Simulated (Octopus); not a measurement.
## AlP in Octopus: the effect of strain z

The system is AlP.

```xyz
2
Lattice="3.1191 0.0000 0.0000 0.0000 3.1191 0.0000 0.0000 0.0000 3.1191" Properties=species:S:1:pos:R:3 pbc="T T T"
Al    0.0000    0.0000    0.0000
P     1.5596    1.5596    1.5596
```

The cell was built by a generator and needn't be a form met in nature.


Alike in all runs:

- Program: Octopus 16.4
- Task: single point
- Functional: PBE
- Potentials or basis: sg15 (PBE)
- k mesh: 6 × 6 × 6
- Occupations: fermi-dirac, width 0.05 eV
- Spin: no spin polarisation
- Eigensolver: rmmdiis
- k-point symmetries used: yes
- ConvRelDens: 1e-06
- ExtraStates: 6
- DerivativesOrder: 8

| strain z | grid spacing | pressure (GPa) |
| --- | --- | --- |
| 0 | 0.136 Å | ? |
| -0.03 | 0.136 × 0.136 × 0.132 Å | 2.7 |
| 0.03 | 0.136 × 0.136 × 0.140 Å | -3.1 |
| -0.015 | 0.136 × 0.136 × 0.134 Å | 1.0 |
| 0.015 | 0.136 × 0.136 × 0.138 Å | -1.9 |

Q: What does the run with strain z 0 give?

A: Pressure -0.5 GPa.

Worked out: A parabola through the other rows of the pressure, of slope -96.7 GPa per unit of strain z there, gives -0.5 GPa, against the run's -0.5.

Cost: 5 timed runs behind this (PBE single point; inputs of 2 atoms) took 2 to 4.3 min of wall time each (median 4.1 min), on one thread of Intel Xeon 6975P-C (Granite Rapids). Launch command: `OMP_NUM_THREADS=1 octopus > out.log`. The hosts were shared, so the times are rough.
